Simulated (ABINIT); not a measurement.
Crystal: Zr2BAs.

```
CELL_PARAMETERS angstrom
3.80790 0.00000 0.00000
0.00000 3.80790 0.00000
0.00000 0.00000 4.59243
ATOMIC_POSITIONS crystal
Zr 0.50000 0.00000 0.67355
Zr 0.00000 0.50000 0.67355
B 0.50000 0.50000 0.36140
As 0.50000 0.50000 0.96420
```

The cell was built by a generator and needn't be a form met in nature.

Base run:

```yaml
Program: ABINIT 10.8.3 (patched build)
Functional: PBE
Potentials_or_basis: PseudoDojo NC SR PBE v0.4 stringent
Cutoff: 1306 eV
k_mesh: 5 × 5 × 4
Occupations: fermi-dirac, width 0.05 eV
Spin: no spin polarisation
```

Its results: band gap on the k mesh none (metal or under the smearing width); pressure 60.5 GPa; largest force 9.079 eV/Å.

Problem. The run is repeated on the same cell with these changes: functional from PBE to BLYP; potentials or basis from PseudoDojo NC SR PBE v0.4 stringent to unnamed-code PAW PBE default generated set, frozen core; cutoff from 1306 eV to 419 eV; valence electrons from 50 to 42. What comes out?

Solution. Band gap on the k mesh none (metal or under the smearing width); pressure 67.2 GPa; largest force 9.662 eV/Å.

Caveats: the pressure on the cell as given is tens of GPa; forces of over 1 eV/Å show positions far from the minimum, so gaps and moduli don't describe the material at rest (some runs); the atomic spheres overlap (some runs); the PAW data sets were made with another functional, which shifts forces and pressure a little (some runs).

Wall times with 4 atoms in the input: BLYP single point, 86 s; PBE single point, 3 min. They ran on one thread of Arm Neoverse V1. Launch command: `abinit run.abi > log 2>&1`. This isn't a like-for-like benchmark. The hosts were shared with other jobs.
